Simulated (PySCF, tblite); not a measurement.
**C₅H₆NSSe radical: geometry, infrared bands and EPR parameters**

Wanted: the infrared bands and EPR parameters of C₅H₆NSSe radical (`SC[CH]c1cn[se]c1`), by calculation.

The runs use tblite 0.8.0 and PySCF 2.14.0, with density-fitted response routines of our own; the level of theory stands in each step. All values are computed, except where a source is named. Atoms are numbered from 0 throughout.

## (1) Starting geometry

14 atoms, charge 0, multiplicity 2; geometry from: force field or distance geometry start.

Bonds of the start (Å): S0–C1 1.81, C1–C2 1.50, C2–C3 1.54, C3–C4 1.34, C4–N5 1.31, N5–Se6 1.88, Se6–C7 1.91, C7–C3 1.35, S0–H8 1.40, C1–H9 1.11, C1–H10 1.11, C2–H11 1.09, C4–H12 1.13, C7–H13 1.08.

## (2) Geometry optimisation with GFN2-xTB

Job settings and geometry (Å):

```
{"job": {"kind": "relax", "xc": "GFN2-xTB", "basis": "xTB"}, "charge": 0, "multiplicity": 2}
S      3.226700     0.101900     0.058100
C      1.470500     0.186000    -0.380000
C      0.551200     0.005800     0.797100
C     -0.861500     0.116100     0.196100
C     -1.605800    -0.974200    -0.053400
N     -2.807800    -0.873100    -0.567200
Se    -3.124700     0.971700    -0.779200
C     -1.391800     1.330700    -0.065600
H      3.508900    -0.865600     1.036900
H      1.197100    -0.594500    -1.126700
H      1.287300     1.212700    -0.767500
H      0.677900    -0.902000     1.385000
H     -1.194500    -2.008600     0.165400
H     -0.934100     2.292600     0.079000
```

Command:

```bash
> OMP_NUM_THREADS=1 python probes_run.py task.json out
```

The driver reads the jobs from task.json and runs them one after another.

**Question.** This job is followed by: GFN2-xTB harmonic vibrations, gas phase; UKS B3LYP, def2-TZVP-core on Se, pcH-1 on C H N S, non-relativistic, mean-field spin-orbit, GIAO. Predict these results of the whole session: strongest single infrared mode (GFN2-xTB); zero-point energy (GFN2-xTB); g(iso) (B3LYP); ⟨S²⟩; largest a(iso) (averaged by class); potential on the surface of density 0.002 e/bohr³, 1st and 99th percentile.

As calculated:

| quantity | value |
| --- | --- |
| strongest single infrared mode (GFN2-xTB) | 2443 cm⁻¹, 104 km/mol |
| zero-point energy (GFN2-xTB) | 58.3 kcal/mol |
| g(iso) (B3LYP) | 2.00447 |
| ⟨S²⟩ | 0.771 (exact 0.75) |
| largest a(iso) (averaged by class) | 13C on C2, 58.8 MHz |
| potential on the surface of density 0.002 e/bohr³, 1st and 99th percentile | -1.51 V and 1.32 V |

Relaxing lowered the energy by 1.776 eV in 115 steps; the close pair that moved most is C2–C3, from 1.539 to 1.388 Å. No mode is imaginary among the 36: a minimum at this level. The strongest single mode, at 2443 cm⁻¹, moves mainly H8. Unscaled tight-binding wavenumbers are off by several per cent, some by more. Its intensities can rank the bands wrongly. The largest share of the spin, 0.70 e, sits on C2. The isotropic g lies 2.2 ppt above the free-electron value. The hyperfine terms hold no scalar relativity, which the heavier nuclei need. These values are for one conformer; the search (at its own cheap level) found 2 more, at 0.00, 0.57 kcal/mol (those within 0.05 may be mirror or relabelled copies), and measured spectra average over such forms.

Wall time of the runs with 14 atoms in the input: PySCF, 4.7 min. They ran on one thread of Arm Neoverse V1. Each time covers all that its run computed. The hosts were shared, so the times are rough.
